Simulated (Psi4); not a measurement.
# M06-2X/def2-SVP (core potential) run of CH3ClFIn (SMILES [CH3][In]([F])[Cl])

Aim: the vertical ionisation energy of CH3ClFIn at M06-2X/def2-SVP (core potential), from 2 runs. 

The calculation is run with Psi4 1.11.

1 further run of the same task is left out (set aside as unsound or not needed). Runs told in other sessions of the task aren't counted.

### 1 The system as given

The species is CH3ClFIn (7 atoms), meant as a singlet with charge 0. As SMILES, `[CH3][In]([F])[Cl]`. The coordinates come from a PBE0-D4/def2-TZVP relaxation.

Bond lengths: C1–In2 2.122 Å, In2–F3 1.947 Å, In2–Cl4 2.316 Å, C1–H5 1.089 Å, C1–H6 1.090 Å, C1–H7 1.088 Å. Angles: C1–In2–F3 121.8°, C1–In2–Cl4 129.4°, F3–In2–Cl4 108.8°, In2–C1–H5 109.1°, In2–C1–H6 108.9°, In2–C1–H7 109.1°, H5–C1–H6 109.2°, H5–C1–H7 110.4°, H6–C1–H7 110.2°.

### 2 Energy and gradient at M06-2X/def2-SVP (core potential)

Input file run.py:

```python
import psi4

psi4.set_memory(2200000000)
psi4.set_num_threads(1)
psi4.set_output_file('psi4.out', False)

m = psi4.geometry("""
0 1
C     -0.390800     0.951400     0.427300
In     0.391000    -0.846100    -0.384300
F      2.306000    -1.125500    -0.600500
Cl    -0.728400    -2.728700    -1.135500
H     -1.112900     1.373000    -0.270800
H     -0.891300     0.725700     1.368500
H      0.426300     1.650400     0.595200
symmetry c1
no_reorient
no_com
""")

psi4.set_options({
    'basis': 'def2-SVP',
    'puream': True,
    'e_convergence': 1e-09,
    'd_convergence': 1e-08,
    'scf_type': 'pk',
    'dft_radial_points': 99,
    'dft_spherical_points': 590,
})

e, wfn = psi4.gradient('m06-2x', molecule=m, return_wfn=True)
psi4.oeprop(wfn, 'MULLIKEN_CHARGES', 'LOWDIN_CHARGES', 'DIPOLE', title='M06-2X')
print('gradient / Eh bohr^-1')
print(e.np.round(6))
print(f'energy = {wfn.energy():.10f} Eh')
for k, v in sorted(psi4.core.scalar_variables().items()):
    print(f'{k:45s} {v:18.10f}')
```

Command:

```console
$ python run.py
```

psi4.out (excerpt; [...] marks lines left out):

```text
[...]
    !!!  WARNING: ECP capability is in beta. Please check occupations closely.  !!!
[...]
  Running in c1 symmetry.
[...]
  Nuclear repulsion =  240.938696889581820
[...]
  Multiplicity = 1
[...]
  Nalpha       = 28
  Nbeta        = 28
[...]
    Number of basis functions: 87
[...]
   @RKS iter   1:  -789.49042395295317   -1.27602e+00   8.71713e-03 ADIIS/DIIS
[...]
   @RKS iter  12:  -789.77066199727790   -1.02318e-12   2.77132e-09 DIIS
[...]
    Orbital Energies [Eh]
    ---------------------
    Doubly Occupied:
       1A   -102.614712     2A    -25.167115     3A    -10.579250
       4A     -9.783885     5A     -7.509060     6A     -7.505458
       7A     -7.504979     8A     -4.916059     9A     -3.299916
      10A     -3.291156    11A     -3.288032    12A     -1.201807
      13A     -0.937964    14A     -0.919713    15A     -0.916757
      16A     -0.914297    17A     -0.908371    18A     -0.860020
      19A     -0.788565    20A     -0.503500    21A     -0.497712
      22A     -0.497128    23A     -0.443461    24A     -0.438915
      25A     -0.422883    26A     -0.380814    27A     -0.377106
      28A     -0.362647
[...]
  @RKS Final Energy:  -789.77066199727790
   => Energetics <=
    Nuclear Repulsion Energy =            240.9386968895818200
    One-Electron Energy =               -1643.5675897421738227
    Two-Electron Energy =                 642.5586057092682495
    DFT Exchange-Correlation Energy =     -29.7003748539542194
    Empirical Dispersion Energy =           0.0000000000000000
    VV10 Nonlocal Energy =                  0.0000000000000000
    Total Energy =                       -789.7706619972778981
[...]
  -Total Gradient:
     Atom            X                  Y                   Z
    ------   -----------------  -----------------  -----------------
       1        0.000036894194     0.000586543917     0.000210393085
       2       -0.002996414236    -0.003981221717    -0.001550916704
       3       -0.005236329005     0.000688741960     0.000545877788
       4        0.005558991074     0.008719296595     0.003452935530
       5        0.003414640543    -0.002612424774     0.002759957055
       6        0.002391523708     0.000304189594    -0.004422086260
       7       -0.003275110574    -0.003772918274    -0.001042621761
[...]
 Multipole Moments:
 ------------------------------------------------------------------------------------
     Multipole            Electronic (a.u.)      Nuclear  (a.u.)        Total (a.u.)
 ------------------------------------------------------------------------------------
 L = 1.  Multiply by 2.5417464519 to convert [e a0] to [Debye]
 Dipole X            :        -24.7382167           23.9229879           -0.8152288
 Dipole Y            :        123.7495478         -122.5071653            1.2423825
 Dipole Z            :         54.4738739          -53.8980127            0.5758612
 Magnitude           :                                                    1.5936526
[...]
  Mulliken Charges: (a.u.)
   Center  Symbol    Alpha    Beta     Spin     Total
       1     C     3.18696  3.18696  0.00000 -0.37392
       2    IN    10.04723 10.04723  0.00000  0.90555
       3     F     4.74825  4.74825  0.00000 -0.49649
       4    CL     8.65953  8.65953  0.00000 -0.31906
       5     H     0.45327  0.45327  0.00000  0.09345
       6     H     0.45328  0.45328  0.00000  0.09343
       7     H     0.45148  0.45148  0.00000  0.09704
   Total alpha = 28.00000, Total beta = 28.00000, Total charge = -0.00000
  Lowdin Charges: (a.u.)
[...]
```

Standard output:

```text
gradient / Eh bohr^-1
[[ 3.700e-05  5.870e-04  2.100e-04]
 [-2.996e-03 -3.981e-03 -1.551e-03]
 [-5.236e-03  6.890e-04  5.460e-04]
 [ 5.559e-03  8.719e-03  3.453e-03]
 [ 3.415e-03 -2.612e-03  2.760e-03]
 [ 2.392e-03  3.040e-04 -4.422e-03]
 [-3.275e-03 -3.773e-03 -1.043e-03]]
energy = -789.7706619973 Eh
CURRENT ENERGY                                   -789.7706619973
CURRENT REFERENCE ENERGY                         -789.7706619973
DD SOLVATION ENERGY                                 0.0000000000
DFT FUNCTIONAL TOTAL ENERGY                      -789.7706619973
DFT TOTAL ENERGY                                 -789.7706619973
DFT VV10 ENERGY                                     0.0000000000
DFT XC ENERGY                                     -29.7003748540
GRID ELECTRONS ALPHA                               27.9999993855
GRID ELECTRONS BETA                                27.9999993855
GRID ELECTRONS TOTAL                               55.9999987710
NUCLEAR REPULSION ENERGY                          240.9386968896
ONE-ELECTRON ENERGY                             -1643.5675897422
PCM POLARIZATION ENERGY                             0.0000000000
PE ENERGY                                           0.0000000000
SCF ITERATION ENERGY                             -789.7706619973
SCF ITERATIONS                                     12.0000000000
SCF TOTAL ENERGY                                 -789.7706619973
TWO-ELECTRON ENERGY                               642.5586057093
XC GRID RADIAL POINTS                              99.0000000000
XC GRID SPHERICAL POINTS                          590.0000000000
XC GRID TOTAL POINTS                           388999.0000000000
```

It took 33 s on 1 thread of AMD EPYC 7R43 (Zen 3), shared host; peak memory 1.2 GiB.

### 3 The doublet cation: a single-point energy at UM06-2X/def2-SVP (core potential)

Input file calc.inp:

```
memory 2200 MB

molecule system {
  1 2
  C     -0.390800     0.951400     0.427300
  In     0.391000    -0.846100    -0.384300
  F      2.306000    -1.125500    -0.600500
  Cl    -0.728400    -2.728700    -1.135500
  H     -1.112900     1.373000    -0.270800
  H     -0.891300     0.725700     1.368500
  H      0.426300     1.650400     0.595200
  units angstrom
  symmetry c1
  no_reorient
  no_com
}

set {
  reference uks
  puream true
  e_convergence 1e-09
  d_convergence 1e-08
  scf_type pk
  dft_radial_points 99
  dft_spherical_points 590
  maxiter 100
}

e_tot, wfn = energy("m06-2x/def2-SVP", return_wfn=True)
oeprop(wfn, "MAYER_INDICES", "LOWDIN_CHARGES", "MULLIKEN_CHARGES", title="M06-2X")
```

Command:

```console
$ psi4 -i calc.inp -o calc.out -n 1
```

calc.out (excerpt; [...] marks lines left out):

```text
[...]
    !!!  WARNING: ECP capability is in beta. Please check occupations closely.  !!!
[...]
  Running in c1 symmetry.
[...]
  Nuclear repulsion =  240.938696889581820
[...]
  Multiplicity = 2
[...]
  Nalpha       = 28
  Nbeta        = 27
[...]
    Number of basis functions: 87
[...]
   @UKS iter   1:  -789.04550146098654   -8.31093e-01   8.63998e-03 ADIIS/DIIS
[...]
   @UKS iter  24:  -789.36198910480744   -2.95586e-12   3.60022e-09 DIIS
[...]
   @S^2 Observed:                7.673861160E-01
[...]
  @UKS Final Energy:  -789.36198910480744
   => Energetics <=
    Nuclear Repulsion Energy =            240.9386968895818200
    One-Electron Energy =               -1630.0317794253255670
    Two-Electron Energy =                 629.2482186643748037
    DFT Exchange-Correlation Energy =     -29.5171252334386338
    Empirical Dispersion Energy =           0.0000000000000000
    VV10 Nonlocal Energy =                  0.0000000000000000
    Total Energy =                       -789.3619891048074351
  UHF NO Occupations:
  HONO-2 :   26  A 1.9990488
  HONO-1 :   27  A 1.9927227
[...]
 Multipole Moments:
 ------------------------------------------------------------------------------------
     Multipole            Electronic (a.u.)      Nuclear  (a.u.)        Total (a.u.)
 ------------------------------------------------------------------------------------
 L = 1.  Multiply by 2.5417464519 to convert [e a0] to [Debye]
 Dipole X            :        -24.9905958           23.9229879           -1.0676079
 Dipole Y            :        121.9700806         -122.5071653           -0.5370847
 Dipole Z            :         53.7213682          -53.8980127           -0.1766445
 Magnitude           :                                                    1.2080770
[...]
  Mulliken Charges: (a.u.)
   Center  Symbol    Alpha    Beta     Spin     Total
       1     C     3.32141  2.92856  0.39284 -0.24997
       2    IN     9.98517  9.95688  0.02829  1.05796
       3     F     4.74495  4.64517  0.09978 -0.39012
       4    CL     8.71859  8.22524  0.49335  0.05618
       5     H     0.41072  0.41708 -0.00635  0.17220
       6     H     0.41037  0.41643 -0.00607  0.17320
       7     H     0.40880  0.41065 -0.00184  0.18055
   Total alpha = 28.00000, Total beta = 27.00000, Total charge =  1.00000
  Lowdin Charges: (a.u.)
[...]
```

Run time: 76 s. Hardware: 1 thread of AMD EPYC 7R43 (Zen 3), shared host; peak memory 1.2 GiB.

### 4 Results

Level: M06-2X/def2-SVP (core potential).

| quantity | value |
| --- | --- |
| singlet CH3ClFIn: total energy | -789.77066 Eh |
| singlet CH3ClFIn: dipole moment | 4.05 D |
| singlet CH3ClFIn: HOMO energy | -9.87 eV |
| singlet CH3ClFIn: LUMO energy | -0.75 eV |
| singlet CH3ClFIn: HOMO–LUMO gap | 9.11 eV |
| singlet CH3ClFIn: largest force on an atom | 0.561 eV/Å |
| doublet cation: total energy | -789.36199 Eh |
| doublet cation: HOMO energy (highest over α and β) | -15.81 eV |
| doublet cation: LUMO energy (lowest over α and β) | -12.42 eV |
| doublet cation: ⟨S²⟩ | 0.767 |
| vertical ionisation energy (to the doublet cation) | 11.121 eV |

The vertical ionisation energy comes to 11.12 eV (256 kcal/mol). The largest force (singlet CH3ClFIn) is 0.56 eV/Å: the shape isn't a stationary point for this species at this level. The negative HOMO energy of the first species, 9.87 eV, lies 1.25 eV below that difference. With no_com the log's rotational constants are taken about the origin, not the centre of mass, so they aren't the molecule's.
